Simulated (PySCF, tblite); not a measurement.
# C₃H₇Cl₂FOSi, a complex of two parts: infrared bands, interaction energy, NMR shifts, core binding energies and electronic excitations, part 3 of 4

tblite 0.8.0 and PySCF 2.14.0. Atoms count from 0, parts from 1. The steps go on from the part before.

## Step 7: Ultraviolet spectrum: wB97X-D/def2-SVP

What the job is given:

```
{"job": {"kind": "uv", "xc": "wB97X-D", "basis": "def2-SVP", "nstates": 6, "ntriplets": 2, "ip": false}, "charge": 0, "multiplicity": 1, "parts": [{"atoms": "0-9", "charge": 0, "multiplicity": 1}, {"atoms": "10-14", "charge": 0, "multiplicity": 1}]}
F     -0.165968    -0.285742     1.585339
C     -0.113657     0.436452     0.442608
Cl    -0.466907     2.111316     0.816138
C      1.142453     0.153580    -0.385479
O      0.322482    -0.371191    -1.442925
C     -0.899243    -0.205774    -0.704553
H      1.716297     1.025415    -0.709136
H      1.793223    -0.618146     0.038449
H     -1.359406    -1.165746    -0.451617
H     -1.604066     0.443834    -1.229565
Si     0.939315    -2.123267    -2.946075
Cl     1.564091    -3.125423    -1.302246
H     -0.494606    -1.970257    -3.024632
H      1.758457    -0.976702    -3.258646
H      1.237435    -3.062612    -4.030177
```

Level: TDDFT wB97X-D/def2-SVP, vertical, gas phase, core orbitals frozen in the response.

Log:

```text
coarse grid: 14648 points
cycle   1  E = -1502.4219542084  dE =  1.132e+00  |g| = 8.619e-01  |ddm| = 3.867e+00
cycle   2  E = -1502.3898476368  dE =  3.211e-02  |g| = 1.022e+00  |ddm| = 1.570e+00
cycle   3  E = -1502.5783472888  dE = -1.885e-01  |g| = 6.392e-02  |ddm| = 8.075e-01
cycle   4  E = -1502.5791828357  dE = -8.355e-04  |g| = 2.978e-02  |ddm| = 1.008e-01
cycle   5  E = -1502.5793971896  dE = -2.144e-04  |g| = 7.653e-03  |ddm| = 4.207e-02
cycle   6  E = -1502.5794107689  dE = -1.358e-05  |g| = 2.983e-03  |ddm| = 1.167e-02
cycle   7  E = -1502.5794128388  dE = -2.070e-06  |g| = 6.647e-04  |ddm| = 4.074e-03
final grid: 129464 points
cycle   8  E = -1502.7694523765  dE = -1.018e-04  |g| = 7.158e-03  |ddm| = 4.315e-02
cycle   9  E = -1502.7694535713  dE = -1.195e-06  |g| = 7.513e-03  |ddm| = 1.266e-02
cycle  10  E = -1502.7694626342  dE = -9.063e-06  |g| = 5.799e-04  |ddm| = 5.406e-03
cycle  11  E = -1502.7694627167  dE = -8.250e-08  |g| = 3.083e-04  |ddm| = 1.234e-03
cycle  12  E = -1502.7694627404  dE = -2.372e-08  |g| = 6.402e-05  |ddm| = 4.769e-04
cycle  13  E = -1502.7694627415  dE = -1.033e-09  |g| = 2.610e-05  |ddm| = 1.068e-04
cycle  14  E = -1502.7694627417  dE = -1.910e-10  |g| = 8.673e-06  |ddm| = 4.416e-05
converged SCF energy = -1502.7694627417

Static polarisability (au): isotropic 72.714, principal 63.665 67.909 86.568

Singlet excitations
state   eV       nm        f      main configurations
  1   7.6999    161.0   0.00034   H->L 0.42, H->L+1 0.29, H->L+2 0.25
  2   7.9649    155.7   0.00363   H-1->L+1 0.35, H-1->L 0.35, H-1->L+2 0.22
  3   8.0971    153.1   0.00030   H-3->L 0.58, H-3->L+1 0.35
  4   8.2794    149.8   0.00186   H-1->L 0.40, H-1->L+1 0.32, H-5->L 0.12
  5   8.3364    148.7   0.00184   H-2->L 0.42, H-2->L+1 0.29, H-2->L+2 0.26
  6   8.7016    142.5   0.00927   H-5->L 0.43, H-5->L+1 0.20, H-1->L 0.16

Triplet excitations (Tamm-Dancoff, eV): 7.3057 7.3502

== part 1 alone, relaxed ==
coarse grid: 9536 points
cycle   1  E = -751.2300255005  dE =  1.066e+00  |g| = 8.757e-01  |ddm| = 3.306e+00
cycle   2  E = -751.1771172155  dE =  5.291e-02  |g| = 1.071e+00  |ddm| = 1.603e+00
cycle   3  E = -751.3840250326  dE = -2.069e-01  |g| = 4.069e-02  |ddm| = 8.553e-01
cycle   4  E = -751.3843614146  dE = -3.364e-04  |g| = 2.153e-02  |ddm| = 6.693e-02
cycle   5  E = -751.3844651820  dE = -1.038e-04  |g| = 6.188e-03  |ddm| = 2.912e-02
cycle   6  E = -751.3844762833  dE = -1.110e-05  |g| = 1.273e-03  |ddm| = 1.052e-02
cycle   7  E = -751.3844767786  dE = -4.953e-07  |g| = 7.032e-04  |ddm| = 2.943e-03
final grid: 89672 points
cycle   8  E = -751.4850023585  dE = -6.644e-05  |g| = 6.441e-03  |ddm| = 3.587e-02
cycle   9  E = -751.4850023521  dE =  6.438e-09  |g| = 7.058e-03  |ddm| = 1.094e-02
cycle  10  E = -751.4850101962  dE = -7.844e-06  |g| = 3.829e-04  |ddm| = 4.853e-03
cycle  11  E = -751.4850102405  dE = -4.428e-08  |g| = 2.259e-04  |ddm| = 1.033e-03
cycle  12  E = -751.4850102534  dE = -1.289e-08  |g| = 4.230e-05  |ddm| = 3.438e-04
cycle  13  E = -751.4850102539  dE = -5.325e-10  |g| = 1.899e-05  |ddm| = 8.963e-05
converged SCF energy = -751.4850102539

Static polarisability (au): isotropic 40.601, principal 34.283 40.934 46.586

Singlet excitations
state   eV       nm        f      main configurations
  1   7.7101    160.8   0.00135   H->L+1 0.89
  2   7.8972    157.0   0.00388   H->L 0.89
  3   8.0819    153.4   0.00004   H-1->L 0.95
  4   8.6159    143.9   0.00490   H-2->L 0.75, H-3->L 0.16
  5   9.1026    136.2   0.01720   H-1->L+1 0.87
  6   9.2443    134.1   0.06333   H->L+2 0.90

Triplet excitations (Tamm-Dancoff, eV): 7.1421 7.3405

== part 2 alone, relaxed ==
coarse grid: 5112 points
cycle   1  E = -751.1754999262  dE = -3.365e-02  |g| = 2.357e-01  |ddm| = 1.919e+00
cycle   2  E = -751.1870252255  dE = -1.153e-02  |g| = 1.544e-01  |ddm| = 5.186e-01
cycle   3  E = -751.1937578340  dE = -6.733e-03  |g| = 9.794e-03  |ddm| = 1.977e-01
cycle   4  E = -751.1938074197  dE = -4.959e-05  |g| = 2.080e-03  |ddm| = 3.005e-02
cycle   5  E = -751.1938092155  dE = -1.796e-06  |g| = 4.113e-04  |ddm| = 6.421e-03
final grid: 39792 points
cycle   6  E = -751.2842735826  dE = -2.011e-05  |g| = 2.146e-03  |ddm| = 1.808e-02
cycle   7  E = -751.2842746336  dE = -1.051e-06  |g| = 1.099e-03  |ddm| = 5.033e-03
cycle   8  E = -751.2842749459  dE = -3.124e-07  |g| = 2.029e-04  |ddm| = 1.622e-03
cycle   9  E = -751.2842749618  dE = -1.584e-08  |g| = 3.495e-05  |ddm| = 4.939e-04
cycle  10  E = -751.2842749622  dE = -4.470e-10  |g| = 6.921e-06  |ddm| = 6.521e-05
converged SCF energy = -751.2842749622

Static polarisability (au): isotropic 30.461, principal 27.755 27.757 35.871

Singlet excitations
state   eV       nm        f      main configurations
  1   8.1591    152.0   0.00110   H->L 0.92
  2   8.1599    151.9   0.00111   H-1->L 0.92
  3   9.3453    132.7   0.00000   H-1->L+1 0.49, H->L+2 0.49
  4   9.6508    128.5   0.02707   H->L+1 0.35, H-1->L+2 0.35, H->L+2 0.10
  5   9.6512    128.5   0.02721   H->L+2 0.35, H-1->L+1 0.35, H->L+1 0.10
  6  10.0154    123.8   0.04694   H-1->L+2 0.40, H->L+1 0.39, H-4->L 0.19

Triplet excitations (Tamm-Dancoff, eV): 7.7580 7.7588
```

Wall time 65 s (1 thread of Arm Neoverse N1, shared host); peak memory 0.89 GiB.

The orbitals next to the gap, with their largest atomic shares:

```tsv
orbital	eV	atoms
HOMO−3	-10.98	Cl2 66 %, C5 9 %, C1 9 %
HOMO−2	-10.63	Cl11 68 %, Si10 11 %, H13 10 %
HOMO−1	-10.49	O4 56 %, Cl11 10 %, C5 5 %
HOMO	-10.00	Cl11 32 %, H14 26 %, Si10 21 %
LUMO	2.41	C1 24 %, Si10 20 %, Cl2 18 %
LUMO+1	2.70	Si10 19 %, C1 17 %, Cl2 16 %
LUMO+2	3.20	Si10 37 %, C3 13 %, C5 13 %
```

With each of the 6 states as a Gaussian band of 0.4 eV half-width at 1/e, the curve within the window shown has maxima at 144 nm (ε 450) L/(mol cm). Beyond the last state computed it falls off for lack of states. The curve at chosen wavelengths:

```json
{"nm": "138", "ε (L/mol/cm)": "222"}
{"nm": "139", "ε (L/mol/cm)": "279"}
{"nm": "141", "ε (L/mol/cm)": "382"}
{"nm": "142", "ε (L/mol/cm)": "420"}
{"nm": "144", "ε (L/mol/cm)": "454"}
{"nm": "145", "ε (L/mol/cm)": "452"}
{"nm": "147", "ε (L/mol/cm)": "424"}
{"nm": "148", "ε (L/mol/cm)": "404"}
{"nm": "150", "ε (L/mol/cm)": "363"}
{"nm": "151", "ε (L/mol/cm)": "343"}
{"nm": "152", "ε (L/mol/cm)": "325"}
{"nm": "154", "ε (L/mol/cm)": "289"}
{"nm": "155", "ε (L/mol/cm)": "270"}
{"nm": "157", "ε (L/mol/cm)": "228"}
{"nm": "158", "ε (L/mol/cm)": "205"}
{"nm": "160", "ε (L/mol/cm)": "158"}
{"nm": "161", "ε (L/mol/cm)": "135"}
{"nm": "162", "ε (L/mol/cm)": "114"}
{"nm": "164", "ε (L/mol/cm)": "76"}
{"nm": "165", "ε (L/mol/cm)": "61"}
{"nm": "167", "ε (L/mol/cm)": "37"}
{"nm": "168", "ε (L/mol/cm)": "28"}
{"nm": "170", "ε (L/mol/cm)": "15"}
{"nm": "171", "ε (L/mol/cm)": "11"}
{"nm": "173", "ε (L/mol/cm)": "6"}
{"nm": "174", "ε (L/mol/cm)": "4"}
```

Ground-state properties from the same run:

```tsv
property	computed
dipole moment (D)	2.19
polarisability (Å³)	10.78
HOMO–LUMO gap (eV)	12.41
−ε(HOMO) (eV)	10.00
```

What binding changes (parts relaxed alone, same level, their own basis):

```tsv
part	S1 alone (eV)	f	α alone (Å³)
1	7.71	0.001	6.02
2	8.16	0.001	4.51
```

## Step 8: NMR shieldings: CAM-B3LYP/pcSseg-0 in methanol

Same as in step 7 but for these lines:

```diff
@@ -1,2 +1,2 @@
-{"job": {"kind": "uv", "xc": "wB97X-D", "basis": "def2-SVP", "nstates": 6, "ntriplets": 2, "ip": false}, "charge": 0, "multiplicity": 1, "parts": [{"atoms": "0-9", "charge": 0, "multiplicity": 1}, {"atoms": "10-14", "charge": 0, "multiplicity": 1}]}
+{"job": {"kind": "nmr", "xc": "CAM-B3LYP", "basis": "pcSseg-0", "pop": true, "solvent": "methanol", "scf": {"level_shift": 0.1, "aux": "def2-universal-jkfit"}}, "charge": 0, "multiplicity": 1, "parts": [{"atoms": "0-9", "charge": 0, "multiplicity": 1}, {"atoms": "10-14", "charge": 0, "multiplicity": 1}]}
 F     -0.165968    -0.285742     1.585339
```

Method: GIAO CAM-B3LYP/pcSseg-0 NMR shielding, non-relativistic, IEF-PCM methanol.

Log:

```text
final grid: 129464 points
cycle   1  E = -1501.1095820800  dE =  1.150e+00  |g| = 8.889e-01  |ddm| = 3.850e+00
cycle   2  E = -1501.1437889431  dE = -3.421e-02  |g| = 9.410e-01  |ddm| = 1.962e+00
cycle   3  E = -1501.2959563592  dE = -1.522e-01  |g| = 1.028e-01  |ddm| = 6.679e-01
cycle   4  E = -1501.2985655257  dE = -2.609e-03  |g| = 2.702e-02  |ddm| = 1.467e-01
cycle   5  E = -1501.2987091921  dE = -1.437e-04  |g| = 5.241e-03  |ddm| = 3.546e-02
cycle   6  E = -1501.2987187852  dE = -9.593e-06  |g| = 1.557e-03  |ddm| = 1.214e-02
cycle   7  E = -1501.2987198642  dE = -1.079e-06  |g| = 4.978e-04  |ddm| = 4.324e-03
cycle   8  E = -1501.2987199779  dE = -1.137e-07  |g| = 1.937e-04  |ddm| = 1.469e-03
cycle   9  E = -1501.2987199927  dE = -1.484e-08  |g| = 8.338e-05  |ddm| = 5.287e-04
cycle  10  E = -1501.2987199948  dE = -2.116e-09  |g| = 1.716e-05  |ddm| = 1.769e-04
cycle  11  E = -1501.2987199950  dE = -1.787e-10  |g| = 7.259e-06  |ddm| = 5.829e-05
level shift removed, Fock matrix diagonalised once more
converged SCF energy = -1501.2987199950

GIAO shielding tensors (ppm)
atom      isotropic    diamagn.    paramagn.     s11        s22        s33       span
  0 F      322.668     470.574    -147.906    288.996    298.717    380.292     91.296
  1 C       74.550     252.507    -177.956     45.788     63.021    114.842     69.054
  2 Cl     722.227    1144.400    -422.173    460.321    675.418   1030.942    570.620
  3 C      100.573     245.390    -144.817     73.387     85.051    143.282     69.895
  4 O      342.863     397.177     -54.314    253.050    379.755    395.782    142.732
  5 C      100.722     245.096    -144.374     71.800     86.916    143.449     71.649
  6 H       27.760      28.907      -1.147     23.799     28.191     31.289      7.490
  7 H       27.537      28.451      -0.914     22.570     28.887     31.154      8.584
  8 H       27.576      28.496      -0.921     23.420     28.155     31.152      7.731
  9 H       27.755      28.742      -0.987     23.585     28.037     31.642      8.057
 10 Si     419.095     874.495    -455.400    345.831    386.256    525.198    179.367
 11 Cl    1163.116    1148.260      14.856   1071.271   1179.299   1238.779    167.508
 12 H       28.897      28.849       0.048     23.883     28.918     33.891     10.008
 13 H       28.713      28.948      -0.235     23.629     28.323     34.187     10.558
 14 H       28.501      27.156       1.345     23.072     26.455     35.975     12.903

== part 1 alone, relaxed ==
final grid: 89672 points
cycle   1  E = -750.4550777508  dE =  1.094e+00  |g| = 8.849e-01  |ddm| = 3.240e+00
cycle   2  E = -750.4683773539  dE = -1.330e-02  |g| = 9.712e-01  |ddm| = 1.854e+00
cycle   3  E = -750.6297765667  dE = -1.614e-01  |g| = 1.054e-01  |ddm| = 6.639e-01
cycle   4  E = -750.6323191445  dE = -2.543e-03  |g| = 2.770e-02  |ddm| = 1.356e-01
cycle   5  E = -750.6324574206  dE = -1.383e-04  |g| = 3.750e-03  |ddm| = 3.164e-02
cycle   6  E = -750.6324629886  dE = -5.568e-06  |g| = 2.138e-03  |ddm| = 1.091e-02
cycle   7  E = -750.6324641370  dE = -1.148e-06  |g| = 4.697e-04  |ddm| = 3.728e-03
cycle   8  E = -750.6324642366  dE = -9.958e-08  |g| = 2.064e-04  |ddm| = 1.485e-03
cycle   9  E = -750.6324642539  dE = -1.733e-08  |g| = 3.654e-05  |ddm| = 5.888e-04
cycle  10  E = -750.6324642549  dE = -9.427e-10  |g| = 1.150e-05  |ddm| = 1.517e-04
level shift removed, Fock matrix diagonalised once more
converged SCF energy = -750.6324642549

GIAO shielding tensors (ppm)
atom      isotropic    diamagn.    paramagn.     s11        s22        s33       span
  0 F      321.124     468.891    -147.767    285.890    301.594    375.887     89.996
  1 C       71.546     254.054    -182.508     46.830     58.384    109.424     62.595
  2 Cl     723.899    1144.038    -420.138    463.969    675.443   1032.286    568.317
  3 C       99.193     243.627    -144.434     72.423     83.883    141.274     68.851
  4 O      365.804     397.640     -31.835    282.625    387.124    427.665    145.040
  5 C       99.204     243.630    -144.426     72.414     83.948    141.251     68.837
  6 H       27.772      27.587       0.185     24.483     27.850     30.984      6.500
  7 H       27.566      27.678      -0.113     24.272     27.508     30.916      6.644
  8 H       27.564      27.678      -0.114     24.263     27.508     30.920      6.657
  9 H       27.769      27.577       0.191     24.477     27.845     30.983      6.506

== part 2 alone, relaxed ==
final grid: 39792 points
cycle   1  E = -750.6296407579  dE = -3.300e-02  |g| = 2.647e-01  |ddm| = 1.975e+00
cycle   2  E = -750.6504548749  dE = -2.081e-02  |g| = 1.311e-01  |ddm| = 6.374e-01
cycle   3  E = -750.6542036807  dE = -3.749e-03  |g| = 1.347e-02  |ddm| = 1.457e-01
cycle   4  E = -750.6542709792  dE = -6.730e-05  |g| = 2.888e-03  |ddm| = 2.471e-02
cycle   5  E = -750.6542736588  dE = -2.680e-06  |g| = 5.796e-04  |ddm| = 7.095e-03
cycle   6  E = -750.6542738253  dE = -1.665e-07  |g| = 8.757e-05  |ddm| = 1.842e-03
cycle   7  E = -750.6542738320  dE = -6.730e-09  |g| = 1.724e-05  |ddm| = 3.904e-04
cycle   8  E = -750.6542738323  dE = -2.940e-10  |g| = 3.401e-06  |ddm| = 7.654e-05
level shift removed, Fock matrix diagonalised once more
converged SCF energy = -750.6542738323

GIAO shielding tensors (ppm)
atom      isotropic    diamagn.    paramagn.     s11        s22        s33       span
  0 Si     403.829     878.426    -474.597    350.827    350.855    509.805    158.978
  1 Cl    1171.816    1147.740      24.076   1020.586   1247.399   1247.463    226.876
  2 H       28.376      29.053      -0.678     23.931     26.583     34.614     10.683
  3 H       28.374      29.051      -0.677     23.929     26.581     34.611     10.682
  4 H       28.374      29.052      -0.678     23.928     26.581     34.612     10.683
```

It took 40 s on 1 thread of Arm Neoverse N1, shared host; peak memory 0.83 GiB.

In short: σ C1 74.6, C3 100.6, C5 100.7, F0 322.7, H7 27.54, H8 27.58 ppm.

(Continued in part 4 of 4.)
